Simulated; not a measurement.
# Li3Si: candidate structures, part 3 of 4

Which of 2 starting structures gives the lowest energy for Li3Si? Each is relaxed alike.

DFT PBE, scalar-relativistic, plane waves, PAW. The steps go on from the part before.

### 8 Rough relaxation on the coarse mesh (candidate B)

input.yaml

```yaml
crystal:
  lattice:
    - [5.3080718617, 0.0, 0.0]
    - [-2.6540359308, 4.5969250773, 0.0]
    - [0.0, 0.0, 4.2605466637]
  atoms:
    - { symbol: Li, position: [0.833, 0.666, 0.25] }
    - { symbol: Li, position: [0.167, 0.833, 0.75] }
    - { symbol: Li, position: [0.334, 0.167, 0.25] }
    - { symbol: Li, position: [0.167, 0.334, 0.75] }
    - { symbol: Li, position: [0.833, 0.167, 0.25] }
    - { symbol: Li, position: [0.666, 0.833, 0.75] }
    - { symbol: Si, position: [0.3333333333, 0.6666666667, 0.25] }
    - { symbol: Si, position: [0.6666666667, 0.3333333333, 0.75] }
basis:
  ecutwfc: 420
kpoints:
  mp_grid: { grid: [6, 6, 4] }
hamiltonian:
  xc: pbe
scf:
  occupations: { method: gaussian, width: 0.1 }
  lower_state_search: "off"
output:
  forces: true
  stress: true
  eigenvalues: true
relax:
  adjacent_minimum: "off"
  f_tol: 0.04
  max_steps: 70
  cell: { stress_tol: 0.4 }
```

Command:

```sh
$ dft run input.yaml --threads 1 --pin off --max-ram 2560MiB --backend cpu --events-out ev --progress --plain --runs-dir out
```

Output:

```text
Warning: RAYON_NUM_THREADS=1 ignored (pool sized by the plan → 1); use --threads N
Engine: dft, x86_64-unknown-linux-gnu
Pseudopotentials: kind: paw
Pseudopotential: Li, paw, valence charge 3, recommended cutoff 420 eV (normal), Li.paw
Pseudopotential: Si, paw, valence charge 4, recommended cutoff 420 eV (normal), Si.paw
Functional definition: PBE
  parameter kappa = 0.804
  parameter beta = 0.06672455060314922
  exchange = pbe_x(kappa = kappa, mu = beta*pi^2/3)
  correlation = pbe_c(beta = beta)
Crystal: 8 atoms, lattice volume = 103.961 Å³
Basis set: ecut = 420 eV, 2025 PW (Γ), exchange–correlation on 72×72×60 points (8 copies of the dense FFT grid, shifted against one another)
Bands: 21, of which v1, the nominal top of the filled ones, is band 13 counted from 1 (12 counted from 0)
Symmetry: 24 space group operations
Space group: P63/mmc (ITA 194), of the structure as read, at distance tolerance 4.7e-5 Å
k-points: 21 of 144
Non-local potential: Li, projectors of the file, l = 0: 3, l = 1: 2, l = 2: 1
Non-local potential: Si, projectors of the file, l = 0: 2, l = 1: 2, l = 2: 2
PAW form: soft (Blöchl's): semilocal exchange-correlation on the pseudo side does not see the compensation charge
PAW one-centre angular grid: Li, 110 points (default); XC on 64 Gauss nodes
PAW one-centre angular grid: Si, 110 points (default); XC on 64 Gauss nodes
Initial density: superposition of atomic densities (neutral atoms: chi_scale 0, normalization atom), corrected by the library's trained network
Initial wavefunctions: pseudopotential atomic-orbital guess
Functional: x = pbe(κ = 0.804, μ = 0.2195149727645171), c = pbe(β = 0.06672455060314922)
SCF iter   1: F=—  HF=-2500.520810 eV  |F-HF|=—  |Δ(HF+E_count)|=         —  Δρ=1.61e-3  dr2=2.99e-3  ethr=1.77e-3  ⟨swp⟩=6.3  Hψ=2404  notcnv=0  defer=7
preconditioner: auto → Kerker (q_TF=auto, 2.166 Å⁻¹)  [metal: Δε(μ)=0.079 eV  Ē_g=7.183 eV  σ=0.100 eV  W_gap=0.39  n_scr=20 (ndim 8)  ℏωp=13.6 eV  f_vac=0.000  D(μ)=3.64/eV (n_scr^D=26)]
SCF iter   2: F=—  HF=-2500.520356 eV  |F-HF|=—  |Δ(HF+E_count)|=   4.55e-4  Δρ=1.06e-3  dr2=1.34e-3  ethr=1.15e-5  ⟨swp⟩=1.0  Hψ=610  notcnv=0  defer=14
SCF iter   3: F=—  HF=-2500.520469 eV  |F-HF|=—  |Δ(HF+E_count)|=   1.13e-4  Δρ=1.46e-4  dr2=4.06e-5  ethr=5.17e-6  ⟨swp⟩=2.2  Hψ=527  notcnv=0  defer=14
SCF iter   4: F=—  HF=-2500.520422 eV  |F-HF|=—  |Δ(HF+E_count)|=   4.75e-5  Δρ=3.07e-5  dr2=1.68e-6  ethr=1.56e-7  ⟨swp⟩=2.2  Hψ=514  notcnv=0  defer=14
iter 5 did not close the SCF: its close was put off for the readings that it lacked (scf_convergence_deferred on its scf_iter line)
SCF iter   5: F=-2500.520421 eV  HF=-2500.520421 eV  |F-HF|=1.48e-8  |Δ(HF+E_count)|=   6.09e-7  Δρ=6.73e-6  dr2=4.18e-8  ethr=6.44e-9  ⟨swp⟩=2.0  Hψ=536  notcnv=0  defer=14
SCF iter   6: F=-2500.520421 eV  HF=-2500.520421 eV  |F-HF|=3.00e-11  |Δ(HF+E_count)|=   2.16e-8  Δρ=1.11e-6  dr2=1.18e-9  ethr=1.61e-10  ⟨swp⟩=6.1  Hψ=1989  notcnv=0
SCF 1 converged in 6 iterations: F = -2500.520421 eV  dr2 = 1.18e-9
relax step   1: F+E_penalty+E_count = -2500.52042095 eV  Δ(F+E_penalty+E_count) = +0.000e0 eV  max|allowed force component| = 3.926e-1 eV/Å  Δτ_max = 0.0000 Å  P = +6.064 GPa  Ω = 103.961 Å³  (6 SCF iters, dr2 threshold 1.00e-7 eV, accepted)
Crystal: 8 atoms, lattice volume = 117.394 Å³
Basis set: ecut = 420 eV, 2301 PW (Γ), exchange–correlation on 72×72×60 points (8 copies of the dense FFT grid, shifted against one another)
Initial density: handed on by an earlier stage of this run
Initial wavefunctions: those handed on with the density
iter 1 solved again at ethr=2.71e-3 eV; its pass at ethr=3.10e-3 eV (dr2=7.04e-1 eV) is discarded
SCF iter   1: F=—  HF=-2501.060079 eV  |F-HF|=—  |Δ(HF+E_count)|=         —  Δρ=1.21e-2  dr2=7.06e-1  ethr=2.71e-3  ⟨swp⟩=1.3  Hψ=2770  notcnv=0
preconditioner: auto → Kerker (q_TF=auto, 2.122 Å⁻¹)  [metal: Δε(μ)=0.040 eV  Ē_g=6.925 eV  σ=0.100 eV  W_gap=0.22  n_scr=20 (ndim 8)  ℏωp=12.8 eV  f_vac=0.000  D(μ)=4.72/eV (n_scr^D=44)]
SCF iter   2: F=—  HF=-2500.928601 eV  |F-HF|=—  |Δ(HF+E_count)|=   1.31e-1  Δρ=7.17e-3  dr2=2.67e-1  ethr=2.71e-3  ⟨swp⟩=1.0  Hψ=441  notcnv=0
SCF iter   3: F=—  HF=-2500.853666 eV  |F-HF|=—  |Δ(HF+E_count)|=   7.49e-2  Δρ=1.47e-3  dr2=4.26e-3  ethr=1.03e-3  ⟨swp⟩=2.7  Hψ=693  notcnv=0
SCF iter   4: F=—  HF=-2500.852866 eV  |F-HF|=—  |Δ(HF+E_count)|=   8.00e-4  Δρ=3.20e-4  dr2=4.11e-4  ethr=1.64e-5  ⟨swp⟩=2.1  Hψ=656  notcnv=0
SCF iter   5: F=—  HF=-2500.852697 eV  |F-HF|=—  |Δ(HF+E_count)|=   1.69e-4  Δρ=6.04e-5  dr2=4.29e-6  ethr=1.58e-6  ⟨swp⟩=2.5  Hψ=556  notcnv=0
SCF iter   6: F=-2500.852697 eV  HF=-2500.852697 eV  |F-HF|=1.09e-8  |Δ(HF+E_count)|=   6.74e-7  Δρ=1.54e-5  dr2=3.17e-7  ethr=3.08e-9  ⟨swp⟩=7.3  Hψ=2320  notcnv=0
SCF 2 converged in 6 iterations: F = -2500.852697 eV  dr2 = 3.17e-7
relax step   2: F+E_penalty+E_count = -2500.85269723 eV  Δ(F+E_penalty+E_count) = -3.323e-1 eV  max|allowed force component| = 2.361e-1 eV/Å  Δτ_max = 0.1219 Å  P = +1.442 GPa  Ω = 117.394 Å³  energy of the carried Pulay correction = -7.711e-4 eV  (6 SCF iters, dr2 threshold 8.00e-7 eV, accepted)
Crystal: 8 atoms, lattice volume = 118.576 Å³
Basis set: ecut = 420 eV, 2331 PW (Γ), exchange–correlation on 72×72×60 points (8 copies of the dense FFT grid, shifted against one another)
iter 1 solved again at ethr=8.03e-5 eV; its pass at ethr=3.10e-3 eV (dr2=2.09e-2 eV) is discarded
SCF iter   1: F=—  HF=-2500.892414 eV  |F-HF|=—  |Δ(HF+E_count)|=         —  Δρ=2.16e-3  dr2=2.16e-2  ethr=8.03e-5  ⟨swp⟩=1.5  Hψ=2256  notcnv=0
preconditioner: auto → Kerker (q_TF=auto, 2.119 Å⁻¹)  [metal: Δε(μ)=0.027 eV  Ē_g=6.753 eV  σ=0.100 eV  W_gap=0.15  n_scr=20 (ndim 8)  ℏωp=12.8 eV  f_vac=0.000  D(μ)=4.14/eV (n_scr^D=26)]
SCF iter   2: F=—  HF=-2500.888487 eV  |F-HF|=—  |Δ(HF+E_count)|=   3.93e-3  Δρ=1.27e-3  dr2=8.05e-3  ethr=8.03e-5  ⟨swp⟩=1.0  Hψ=441  notcnv=0
SCF iter   3: F=—  HF=-2500.886221 eV  |F-HF|=—  |Δ(HF+E_count)|=   2.27e-3  Δρ=2.31e-4  dr2=1.29e-4  ethr=3.10e-5  ⟨swp⟩=1.8  Hψ=502  notcnv=0
SCF iter   4: F=—  HF=-2500.886123 eV  |F-HF|=—  |Δ(HF+E_count)|=   9.76e-5  Δρ=6.10e-5  dr2=8.19e-6  ethr=4.96e-7  ⟨swp⟩=2.8  Hψ=709  notcnv=0
SCF iter   5: F=-2500.886119 eV  HF=-2500.886120 eV  |F-HF|=1.26e-7  |Δ(HF+E_count)|=   3.57e-6  Δρ=1.75e-5  dr2=4.81e-7  ethr=3.08e-9  ⟨swp⟩=7.0  Hψ=2294  notcnv=0
SCF 3 converged in 5 iterations: F = -2500.886119 eV  dr2 = 4.81e-7
relax step   3: F+E_penalty+E_count = -2500.88611938 eV  Δ(F+E_penalty+E_count) = -3.342e-2 eV  max|allowed force component| = 1.038e-1 eV/Å  Δτ_max = 0.0220 Å  P = +0.864 GPa  Ω = 118.576 Å³  energy of the carried Pulay correction = -8.346e-4 eV  (5 SCF iters, dr2 threshold 8.00e-7 eV, accepted)
Crystal: 8 atoms, lattice volume = 120.685 Å³
Basis set: ecut = 420 eV, 2355 PW (Γ), exchange–correlation on 72×72×60 points (8 copies of the dense FFT grid, shifted against one another)
iter 1 solved again at ethr=4.02e-5 eV; its pass at ethr=3.10e-3 eV (dr2=1.04e-2 eV) is discarded
SCF iter   1: F=—  HF=-2500.901502 eV  |F-HF|=—  |Δ(HF+E_count)|=         —  Δρ=1.43e-3  dr2=1.06e-2  ethr=4.02e-5  ⟨swp⟩=1.4  Hψ=2486  notcnv=0
preconditioner: auto → Kerker (q_TF=auto, 2.112 Å⁻¹)  [metal: Δε(μ)=0.023 eV  Ē_g=6.696 eV  σ=0.100 eV  W_gap=0.13  n_scr=20 (ndim 8)  ℏωp=12.6 eV  f_vac=0.000  D(μ)=3.92/eV (n_scr^D=26)]
SCF iter   2: F=—  HF=-2500.899559 eV  |F-HF|=—  |Δ(HF+E_count)|=   1.94e-3  Δρ=8.73e-4  dr2=4.14e-3  ethr=4.02e-5  ⟨swp⟩=1.0  Hψ=441  notcnv=0
SCF iter   3: F=—  HF=-2500.898364 eV  |F-HF|=—  |Δ(HF+E_count)|=   1.19e-3  Δρ=1.59e-4  dr2=6.46e-5  ethr=1.59e-5  ⟨swp⟩=1.9  Hψ=504  notcnv=0
SCF iter   4: F=—  HF=-2500.898281 eV  |F-HF|=—  |Δ(HF+E_count)|=   8.29e-5  Δρ=2.92e-5  dr2=1.63e-6  ethr=2.48e-7  ⟨swp⟩=2.1  Hψ=589  notcnv=0
SCF iter   5: F=-2500.898281 eV  HF=-2500.898281 eV  |F-HF|=5.89e-9  |Δ(HF+E_count)|=   2.10e-7  Δρ=5.80e-6  dr2=4.13e-8  ethr=3.08e-9  ⟨swp⟩=6.6  Hψ=2157  notcnv=0
SCF 4 converged in 5 iterations: F = -2500.898281 eV  dr2 = 4.13e-8
relax step   4: F+E_penalty+E_count = -2500.89828092 eV  Δ(F+E_penalty+E_count) = -1.216e-2 eV  max|allowed force component| = 3.524e-3 eV/Å  Δτ_max = 0.0161 Å  P = +0.114 GPa  Ω = 120.685 Å³  energy of the carried Pulay correction = -9.461e-4 eV  (5 SCF iters, dr2 threshold 8.00e-7 eV, accepted)
Basis set: ecut = 420 eV, 2355 PW (Γ), exchange–correlation on 80×80×60 points (8 copies of the dense FFT grid, shifted against one another)
Initial wavefunctions: pseudopotential atomic-orbital guess (no wavefunctions were taken with the density)
iter 1 solved again at ethr=1.01e-7 eV; its pass at ethr=3.10e-3 eV (dr2=2.62e-5 eV) is discarded
SCF iter   1: F=—  HF=-2500.899066 eV  |F-HF|=—  |Δ(HF+E_count)|=         —  Δρ=4.06e-4  dr2=5.05e-6  ethr=1.01e-7  ⟨swp⟩=2.5  Hψ=3411  notcnv=0
preconditioner: auto → Kerker (q_TF=auto, 2.112 Å⁻¹)  [metal: Δε(μ)=0.092 eV  Ē_g=6.707 eV  σ=0.100 eV  W_gap=0.42  n_scr=20 (ndim 8)  ℏωp=12.6 eV  f_vac=0.000  D(μ)=4.09/eV (n_scr^D=26)]
SCF iter   2: F=—  HF=-2500.899929 eV  |F-HF|=—  |Δ(HF+E_count)|=   8.63e-4  Δρ=2.06e-4  dr2=1.26e-6  ethr=1.94e-8  ⟨swp⟩=2.5  Hψ=657  notcnv=0
SCF iter   3: F=—  HF=-2500.900265 eV  |F-HF|=—  |Δ(HF+E_count)|=   3.35e-4  Δρ=6.76e-6  dr2=5.52e-8  ethr=4.84e-9  ⟨swp⟩=2.0  Hψ=717  notcnv=0
SCF iter   4: F=—  HF=-2500.900265 eV  |F-HF|=—  |Δ(HF+E_count)|=   1.39e-7  Δρ=2.32e-6  dr2=1.12e-8  ethr=2.12e-10  ⟨swp⟩=2.4  Hψ=588  notcnv=0
SCF iter   5: F=-2500.900265 eV  HF=-2500.900265 eV  |F-HF|=1.27e-9  |Δ(HF+E_count)|=   5.32e-9  Δρ=6.91e-7  dr2=2.09e-9  ethr=1.97e-11  ⟨swp⟩=4.8  Hψ=1424  notcnv=0
SCF 5 converged in 5 iterations: F = -2500.900265 eV  dr2 = 2.09e-9
relax step   5: F+E_penalty+E_count = -2500.90026478 eV  Δ(F+E_penalty+E_count) = -1.984e-3 eV  max|allowed force component| = 3.510e-3 eV/Å  Δτ_max = 0.0000 Å  P = +0.138 GPa  Ω = 120.685 Å³  stress off target by 1.43e-1 GPa  SCF on the basis re-selected at this cell (its energy is not comparable with the rows above)  (5 SCF iters)
basis re-selected at this cell: Δ(F+E_penalty+E_count) = -1.984e-3 eV, ΔP = +0.024 GPa vs the last step (what re-selecting the basis moved, of the pressure what is left beyond the Pulay correction that the steps carried, after the strain that the cell walked since its last selection, with what the two solves' SCF thresholds leave and, on support functions, any second-order correction that the steps lacked; it is no measure of the basis error at this ecutwfc). The dense FFT grid was sized anew with the basis: this SCF ran on 40×40×30 points, the steps before it on 36×36×30, so part of this shift can come from that change (see relax.cell in the input reference). This SCF's stress stands 1.43e-1 GPa from its target on what of the cell is left free (relax.cell.stress_tol is 4.00e-1 GPa) and its largest allowed force component is 3.51e-3 eV/Å (relax.f_tol is 4.00e-2 eV/Å): within both
SCF converged after 5 iterations
Free energy (F): -2500.900265 eV
Harris-Foulkes:  -2500.900265 eV  (|F-HF|=1.27e-9)
Internal energy: -2500.879820 eV  (E = F + TS)
E sigma→0 (E₀):  -2500.890043 eV
Entropy (-TS):   -0.020444 eV (-2.556 meV/atom)
Fermi energy:    3.383066 eV
--- Per-component energies (eV) ---
  E_band       = -499.830611
  E_kinetic    = 209.818364
  E_local      = -744.831327  (includes V_loc(G=0)·N_el)
  E_nonlocal   = -147.394070
  E_hartree    = 218.874834
  E_xc         = -173.414076
  E_vxc        = -174.696927  (∫ρ·V_xc dr)
  E_paw        = -1151.081241  (= ΣΔE_a)
  E_vpaw       = -80.476773  (= ΣTr[D̂ρ^β])
  E_aug_tail   = 0.000101  (compensation charges beyond the density's cutoff)
  E_ewald      = -712.852406
  E_smearing   = -0.020444  (= −TS)
  E_closure    = 0.000000  (closes the sum)
  Σ components = -2500.900265   (vs F -2500.900265, Δ=0.00e0)
--- Forces (eV/Å), atoms counted from 1 ---
  atom   1  Li    -0.00000000    -0.00350995    -0.00000000
  atom   2  Li     0.00303971    -0.00175498    -0.00000000
  atom   3  Li     0.00303971     0.00175498    -0.00000000
  atom   4  Li     0.00000000     0.00350995     0.00000000
  atom   5  Li    -0.00303971     0.00175498     0.00000000
  atom   6  Li    -0.00303971    -0.00175498     0.00000000
  atom   7  Si     0.00000000    -0.00000000     0.00000000
  atom   8  Si    -0.00000000     0.00000000    -0.00000000
  max |Σ_I F_I| component: 4.22e-17 eV/Å
--- Stress (GPa, compression-positive) ---
        0.143170       0.000000      -0.000000
        0.000000       0.143170       0.000000
       -0.000000       0.000000       0.127947
  P = ⅓ Tr σ = 0.1381 GPa (1.381 kbar)
--- Band table (eV; the first three rows and the last of 21) ---
  k-point 0: bands = ["-42.1495", "-42.1164", "-42.1098", "-42.1098", "-42.0948", "-42.0948", "-4.5210", "-2.1665", "1.2719", "1.2719", "1.6676", "2.9536", "3.2035", "3.2035", "4.9654", "5.8907", "8.7379", "8.9800", "8.9800", "8.9893", "8.9893"]
  k-point 1: bands = ["-42.1446", "-42.1212", "-42.1076", "-42.1076", "-42.0970", "-42.0970", "-4.2297", "-2.5295", "1.4326", "1.5301", "1.5301", "2.9173", "2.9173", "3.1869", "3.8108", "6.5051", "7.6376", "7.6376", "8.0158", "8.0158", "8.1304"]
  k-point 2: bands = ["-42.1329", "-42.1329", "-42.1023", "-42.1023", "-42.1023", "-42.1023", "-3.4387", "-3.4387", "2.0012", "2.0012", "2.2018", "2.2018", "2.2018", "2.2018", "4.6770", "4.6770", "7.2865", "7.2865", "7.2865", "7.2865", "11.6764"]
  k-point 20: bands = ["-42.1257", "-42.1257", "-42.1095", "-42.1095", "-42.1023", "-42.1023", "-3.2871", "-3.2871", "0.5900", "0.5900", "1.4672", "1.4672", "3.8955", "3.8955", "5.5655", "5.5655", "7.9778", "7.9778", "9.8472", "9.8472", "10.2007"]
--- Relaxed structure (4 steps of the walk, 4 accepted, 1 SCFs on fresh bases) ---
  F+E_penalty+E_count = -2500.90026478 eV   max|allowed force component| = 3.510e-3 eV/Å   (the final SCF, on the basis selected at the relaxed cell)
  cell:  # Å, volume = 120.6852 Å³
    - [5.581631744368813, -3.0355253012015275e-11, 1.0870698112899192e-33]
    - [-2.790815872158118, 4.833834885208219, -4.180108960045185e-34]
    - [6.980330000646588e-34, 1.1633883334410979e-34, 4.473021642761403]
  atoms:
    - { symbol: Li, position: [0.8238797106319377, 0.6477594212638756, 0.25000000000000006] }
    - { symbol: Li, position: [0.17612028936806215, 0.8238797106319378, 0.7500000000000001] }
    - { symbol: Li, position: [0.35224057873612424, 0.17612028936806212, 0.25000000000000006] }
    - { symbol: Li, position: [0.17612028936806212, 0.3522405787361242, 0.7500000000000001] }
    - { symbol: Li, position: [0.8238797106319377, 0.17612028936806212, 0.25000000000000006] }
    - { symbol: Li, position: [0.6477594212638758, 0.8238797106319378, 0.7500000000000001] }
    - { symbol: Si, position: [0.3333333333333333, 0.6666666666666666, 0.25000000000000006] }
    - { symbol: Si, position: [0.6666666666666667, 0.33333333333333326, 0.7500000000000001] }
```

It took 11 s on 1 thread of AMD EPYC 7B13 (Zen 3), shared host; peak memory 0.43 GiB.

The steps of the relaxation:

| step | E - E(step 1) (eV/cell) | largest force component (eV/Å) | pressure (GPa) | volume (Å³) |
| --- | --- | --- | --- | --- |
| 1 | 0.0000 | 0.3926 | 6.06 | 103.96 |
| 2 | -0.3323 | 0.2361 | 1.44 | 117.39 |
| 3 | -0.3657 | 0.1038 | 0.86 | 118.58 |
| 4 | -0.3779 | 0.0035 | 0.11 | 120.69 |
| 5 | -0.3798 | 0.0035 | 0.14 | 120.69 |

Step 1 is the start. Step 5 repeats the geometry before it on a plane-wave basis chosen anew for that cell, so its energy need not be comparable with the rows above.

|  | before | after | change |
| --- | --- | --- | --- |
| a (Å) | 5.308 | 5.582 | +5.2 % |
| b (Å) | 5.308 | 5.582 | +5.2 % |
| c (Å) | 4.261 | 4.473 | +5.0 % |
| volume (Å³/atom) | 13.00 | 15.09 | +16.1 % |
| shortest distance (Å) | 2.622 | 2.633 | +0.4 % |
| space group (0.01 Å) | P6_3/mmc | P6_3/mmc | same |

The run keeps the 24 symmetry operations of the start, so it could not have lowered the symmetry.

(Part 3 of 4 ends here.)
